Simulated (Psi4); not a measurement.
# PBE/cc-pVDZ (sweep point 1) run of CH2BrCl (SMILES ClCBr)

Aim: the vertical ionisation energy of CH2BrCl at PBE/cc-pVDZ (sweep point 1), from 2 runs. 

The calculation is run with Psi4 1.11.

## 1. The molecule

CH2BrCl has 5 atoms, charge 0, and is taken as a singlet. As SMILES, `ClCBr`. The shape is that of a PBE0-D4/def2-TZVP optimisation.

Bond lengths: Cl1–C2 1.755 Å, C2–Br3 1.930 Å, C2–H4 1.085 Å, C2–H5 1.085 Å. Angles: Cl1–C2–Br3 113.3°, Cl1–C2–H4 108.8°, Cl1–C2–H5 108.8°, Br3–C2–H4 107.1°, Br3–C2–H5 107.1°, H4–C2–H5 111.8°.

## 2. A single-point energy at PBE/cc-pVDZ (sweep point 1)

The input, ch2brcl.dat:

```
memory 1600 mb

molecule molecule1 {
  0 1
  Cl    -3.05221005     0.29969167     0.98061668
  C      0.00090707     0.09312570    -0.29963497
  Br     2.48017105    -1.13780410     2.07490039
  H      0.60115967     1.96454038    -0.88216195
  H     -0.03004665    -1.21955365    -1.87372014
  units bohr
  symmetry c1
}

set basis cc-pVDZ
set puream true
set scf_type pk
set dft_radial_points 99
set dft_spherical_points 590

energy_value, wavefunction = energy('pbe', return_wfn=True)
```

Launch:

```
$ psi4 -n 1 ch2brcl.dat ch2brcl.out
```

ch2brcl.out:

```text
[...]
  Running in c1 symmetry.
[...]
  Nuclear repulsion =  219.356437136673179
[...]
  Multiplicity = 1
[...]
  Nalpha       = 30
  Nbeta        = 30
[...]
    Number of basis functions: 69
[...]
   @RKS iter   1: -3072.78363463220694   -1.20885e+00   1.04663e-02 ADIIS/DIIS
[...]
   @RKS iter   9: -3073.00520595640273   -1.45774e-08   3.61429e-07 DIIS
[...]
    Orbital Energies [Eh]
    ---------------------
    Doubly Occupied:
       1A   -481.030970     2A   -100.684465     3A    -61.842199
       4A    -55.757686     5A    -55.753572     6A    -55.753392
       7A    -10.005262     8A     -9.185456     9A     -8.428557
      10A     -7.010918    11A     -6.998821    12A     -6.998117
      13A     -6.307549    14A     -6.293112    15A     -6.292471
      16A     -2.505176    17A     -2.501635    18A     -2.501156
      19A     -2.490451    20A     -2.490448    21A     -0.816371
      22A     -0.725877    23A     -0.598310    24A     -0.441438
      25A     -0.413213    26A     -0.391351    27A     -0.280252
      28A     -0.276425    29A     -0.253525    30A     -0.249685
[...]
  @RKS Final Energy: -3073.00520595640273
   => Energetics <=
    Nuclear Repulsion Energy =            219.3564371366731791
    One-Electron Energy =               -4706.5043721233696488
    Two-Electron Energy =                1539.2218951724212275
    DFT Exchange-Correlation Energy =    -125.0791661421273346
    Empirical Dispersion Energy =           0.0000000000000000
    VV10 Nonlocal Energy =                  0.0000000000000000
    Total Energy =                      -3073.0052059564027331
[...]
 Multipole Moments:
 ------------------------------------------------------------------------------------
     Multipole            Electronic (a.u.)      Nuclear  (a.u.)        Total (a.u.)
 ------------------------------------------------------------------------------------
 L = 1.  Multiply by 2.5417464519 to convert [e a0] to [Debye]
 Dipole X            :          6.6588465           -6.5299716            0.1288749
 Dipole Y            :         -2.7571582            2.9054683            0.1483101
 Dipole Z            :          4.6149262           -5.1732225           -0.5582963
 Magnitude           :                                                    0.5918610
[...]
```

It took 24 s on 1 thread of Intel Xeon at 2.70GHz, shared host; peak memory 1 GiB.

## 3. The doublet cation at the same level

The input, job.in:

```
memory 1.6 GB

molecule {
  1 2
  Cl    -3.05221005     0.29969167     0.98061668
  C      0.00090707     0.09312570    -0.29963497
  Br     2.48017105    -1.13780410     2.07490039
  H      0.60115967     1.96454038    -0.88216195
  H     -0.03004665    -1.21955365    -1.87372014
  units bohr
  symmetry c1
}

set globals {
  basis cc-pVDZ
  reference uks
  puream true
  scf_type pk
  dft_radial_points 99
  dft_spherical_points 590
  maxiter 100
}

result, w = energy("pbe", return_wfn=True)
```

Launch:

```
$ psi4 -i job.in -o job.out -n 1
```

job.out:

```text
[...]
  Running in c1 symmetry.
[...]
  Nuclear repulsion =  219.356437136673179
[...]
  Multiplicity = 2
[...]
  Nalpha       = 30
  Nbeta        = 29
[...]
    Number of basis functions: 69
[...]
   @UKS iter   1: -3072.42723056271871   -8.52445e-01   9.92705e-03 DIIS/ADIIS
[...]
   @UKS iter  12: -3072.63003563995380   -2.07024e-08   5.87952e-07 DIIS
[...]
   @S^2 Observed:                7.508117180E-01
[...]
    Orbital Energies [Eh]
    ---------------------
    Alpha Occupied:
       1A   -481.322046     2A   -100.950898     3A    -62.132197
       4A    -56.046821     5A    -56.046547     6A    -56.042355
       7A    -10.255552     8A     -9.450342     9A     -8.718760
      10A     -7.274445    11A     -7.268350    12A     -7.261311
      13A     -6.594195    14A     -6.591081    15A     -6.578800
      16A     -2.795278    17A     -2.795049    18A     -2.785865
      19A     -2.783667    20A     -2.781230    21A     -1.075166
      22A     -0.999265    23A     -0.854875    24A     -0.695058
      25A     -0.660755    26A     -0.647180    27A     -0.545940
      28A     -0.528737    29A     -0.524116    30A     -0.509883
    Alpha Virtual:
[...]
  @UKS Final Energy: -3072.63003563995380
   => Energetics <=
    Nuclear Repulsion Energy =            219.3564371366731791
    One-Electron Energy =               -4690.1764199428125721
    Two-Electron Energy =                1522.9194552976709929
    DFT Exchange-Correlation Energy =    -124.7295081314850052
    Empirical Dispersion Energy =           0.0000000000000000
    VV10 Nonlocal Energy =                  0.0000000000000000
    Total Energy =                      -3072.6300356399538032
[...]
 Multipole Moments:
 ------------------------------------------------------------------------------------
     Multipole            Electronic (a.u.)      Nuclear  (a.u.)        Total (a.u.)
 ------------------------------------------------------------------------------------
 L = 1.  Multiply by 2.5417464519 to convert [e a0] to [Debye]
 Dipole X            :          6.2302560           -6.5299716           -0.2997156
 Dipole Y            :         -2.5742315            2.9054683            0.3312367
 Dipole Z            :          4.3003433           -5.1732225           -0.8728792
 Magnitude           :                                                    0.9805434
[...]
```

Wall time 33 s (1 thread of Intel Xeon at 2.70GHz, shared host); peak memory 1 GiB.

## 4. Results

Level: PBE/cc-pVDZ (sweep point 1).

| quantity | value |
| --- | --- |
| singlet CH2BrCl: total energy | -3073.00521 Eh |
| singlet CH2BrCl: dipole moment | 1.50 D |
| singlet CH2BrCl: HOMO energy | -6.79 eV |
| singlet CH2BrCl: LUMO energy | -1.43 eV |
| singlet CH2BrCl: HOMO–LUMO gap | 5.36 eV |
| doublet cation: total energy | -3072.63004 Eh |
| doublet cation: HOMO energy (highest over α and β) | -13.68 eV |
| doublet cation: LUMO energy (lowest over α and β) | -13.56 eV |
| doublet cation: ⟨S²⟩ | 0.751 |
| vertical ionisation energy (to the doublet cation) | 10.209 eV |

In words: Removing an electron at fixed nuclei costs 10.21 eV (235 kcal/mol). −ε(HOMO) before ionisation, 6.79 eV, is 3.41 eV below this ionisation energy.
